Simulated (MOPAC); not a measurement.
**PM7 run of BaO (SMILES [O][Ba])**

Aim: the adiabatic ionisation energy of BaO at PM7, from 2 runs. 

Program for the calculation: MOPAC 23.2.5.

1 further run of the same task is left out (set aside as unsound or not needed).

### 1 The structure to begin with

BaO has 2 atoms, charge 0, and is taken as a singlet. SMILES: `[O][Ba]`. All atoms were displaced at random from a relaxed shape. The run starts from this shape.

Bond lengths: O1–Ba2 1.933 Å.

### 2 A structure relaxation at PM7

job.mop reads:

```
CYCLES=300 PRECISE SINGLET EF GNORM=0.02 BONDS DISP PM7 AUX(PRECISION=6) T=10M THREADS=1
BaO, PM7

O     -0.003031     0.008118     0.078432
Ba     0.008087     0.024308     2.011338
```

On the command line:

```sh
$ mopac job.mop
```

job.out, cut to the lines that bear on the results:

```text
MOPAC v23.2.5
PM7 CALCULATION RESULTS
[...]
 *  GNORM      - EXIT WHEN GRADIENT NORM DROPS BELOW 0.020
[...]
           Empirical Formula: O Ba  =     2 atoms
      MOLECULAR POINT GROUP   :   C*v
[...]
 CYCLE:     1 TIME:   0.000 TIME LEFT: 10.00M  GRAD.:   280.478 HEAT:  101.9234
[...]
 CYCLE:     6 TIME:   0.000 TIME LEFT: 10.00M  GRAD.:     0.005 HEAT:  60.85417
[...]
     SCF FIELD WAS ACHIEVED
[...]
                              SUM =         60.85417 KCAL/MOL = FINAL HEAT OF FORMATION
          TOTAL ENERGY            =       -308.01760 EV
          ELECTRONIC ENERGY       =       -371.67724 EV
          CORE-CORE REPULSION     =         63.65965 EV
          COSMO AREA              =        154.04 SQUARE ANGSTROMS
          COSMO VOLUME            =        178.31 CUBIC ANGSTROMS
          GRADIENT NORM           =          0.00506          =       0.00358 PER ATOM
          IONIZATION POTENTIAL    =          6.099053 EV
          HOMO LUMO ENERGIES (EV) =         -6.099  1.249
          NO. OF FILLED LEVELS    =          4
          MOLECULAR WEIGHT        =        153.3294         POINT GROUP:  C*v
[...]
                             CARTESIAN COORDINATES
   1    O       -0.003852878     0.006567279    -0.160309547
   2   Ba        0.008908878     0.025858721     2.250079547
           Empirical Formula: O Ba  =     2 atoms
      MOLECULAR POINT GROUP   :   C*v
[...]
              NET ATOMIC CHARGES AND DIPOLE CONTRIBUTIONS
  ATOM NO.   TYPE          CHARGE      No. of ELECS.   s-Pop       p-Pop
    1          O          -1.096227        7.0962     1.97416     5.12206
    2         Ba           1.096227        0.9038     0.88894     0.01484
 DIPOLE           X         Y         Z       TOTAL
 POINT-CHG.     0.067     0.102    12.692    12.692
 HYBRID         0.002     0.004     0.464     0.464
 SUM            0.070     0.105    13.156    13.157
[...]
 * JOB ENDED NORMALLY *
[...]
```

It took 0.04 s on 1 thread of Arm Neoverse N1, shared host.

Steps, from the record of the run:

| step | energy from the first frame kept (eV) | largest force (eV/Å) |
| --- | --- | --- |
| 0 | 0.0000 | 8.6003 |
| 1 | -1.5399 | 2.6999 |
| 2 | -1.7568 | 0.7622 |
| 3 | -1.7798 | 0.1562 |
| 4 | -1.7809 | 0.0130 |
| 5 | -1.7809 | 0.0002 |

After the run. Bond lengths: O1–Ba2 2.411 Å.

### 3 The doublet cation: a geometry optimisation at PM7

run.mop reads:

```
gnorm=0.05 disp doublet charge=1 cycles=300 pm7 threads=1 aux(precision=6)
BaO optimise

O     -0.003853 1     0.006567 1    -0.160310 1
Ba     0.008909 1     0.025859 1     2.250080 1
```

On the command line:

```sh
$ mopac run.mop
```

run.out:

```text
MOPAC v23.2.5
PM7 CALCULATION RESULTS
[...]
 *  GNORM      - EXIT WHEN GRADIENT NORM DROPS BELOW 0.050
[...]
           Empirical Formula: O Ba  =     2 atoms
      MOLECULAR POINT GROUP   :   C*v
[...]
 CYCLE:     1 TIME:   0.000 TIME LEFT:  2.00D  GRAD.:     1.494 HEAT:  163.1527
[...]
 CYCLE:     4 TIME:   0.008 TIME LEFT:  2.00D  GRAD.:     0.030 HEAT:  163.1501
[...]
     SCF FIELD WAS ACHIEVED
[...]
                              SUM =        163.15005 KCAL/MOL = FINAL HEAT OF FORMATION
          TOTAL ENERGY            =       -303.58163 EV
          ELECTRONIC ENERGY       =       -367.12630 EV
          CORE-CORE REPULSION     =         63.54468 EV
          COSMO AREA              =        154.13 SQUARE ANGSTROMS
          COSMO VOLUME            =        178.38 CUBIC ANGSTROMS
          GRADIENT NORM           =          0.02953          =       0.02088 PER ATOM
          IONIZATION POTENTIAL    =         12.776560 EV
          ALPHA SOMO LUMO (EV)    =        -13.949 -4.415
          BETA  SOMO LUMO (EV)    =        -12.777 -4.110
          NO. OF ALPHA ELECTRONS  =          4
          NO. OF BETA  ELECTRONS  =          3
          MOLECULAR WEIGHT        =        153.3294         POINT GROUP:  C*v
[...]
                             CARTESIAN COORDINATES
   1    O       -0.003855798     0.006558745    -0.162724403
   2   Ba        0.008911798     0.025867255     2.252494403
           Empirical Formula: O Ba  =     2 atoms
      MOLECULAR POINT GROUP   :   C*v
[...]
              NET ATOMIC CHARGES AND DIPOLE CONTRIBUTIONS
  ATOM NO.   TYPE          CHARGE      No. of ELECS.   s-Pop       p-Pop
    1          O          -0.602703        6.6027     1.96084     4.64186
    2         Ba           1.602703        0.3973     0.33723     0.06007
 DIPOLE           X         Y         Z       TOTAL
 POINT-CHG.     0.043     0.066     8.202     8.203
 HYBRID         0.007     0.011     1.417     1.417
 SUM            0.051     0.077     9.619     9.620
[...]
                    (S**2)  =    0.802941
[...]
 * JOB ENDED NORMALLY *
[...]
```

Wall time 0.04 s (1 thread of Arm Neoverse N1, shared host).

Step by step:

| step | energy from the first frame kept (eV) | largest force (eV/Å) |
| --- | --- | --- |
| 0 | 0.0000 | 0.0458 |
| 1 | 0.0000 | 0.0596 |
| 2 | -0.0001 | 0.0025 |
| 3 | -0.0001 | 0.0009 |

After the run. Bond lengths: O1–Ba2 2.415 Å.

### 4 Outcome

At PM7:

| quantity | value |
| --- | --- |
| run 1, PM7: total energy at the end | -11.31944 Eh |
| run 1, PM7: dipole moment | 13.16 D |
| run 1, PM7: HOMO energy | -6.10 eV |
| run 1, PM7: LUMO energy | 1.25 eV |
| run 1, PM7: HOMO–LUMO gap | 7.35 eV |
| run 1, PM7: bond length | 2.411 Å |
| run 1, PM7: heat of formation | 60.9 kcal/mol |
| doublet cation: total energy at the end | -11.15642 Eh |
| doublet cation: HOMO energy (over α and β) | -12.78 eV |
| doublet cation: LUMO energy (over α and β) | -4.42 eV |
| doublet cation: bond length | 2.415 Å |
| doublet cation: heat of formation | 163.2 kcal/mol |
| doublet cation: ⟨S²⟩ | 0.803 |
| adiabatic ionisation energy (to the doublet cation, no zero-point term) | 4.436 eV |

The adiabatic ionisation energy (to the doublet cation, no zero-point term) is 4.44 eV (102 kcal/mol). The optimisation (run 1, PM7) took 5 steps and changed the energy by -1.781 eV. The optimisation (doublet cation) took 3 steps and changed the energy by -0.000 eV.
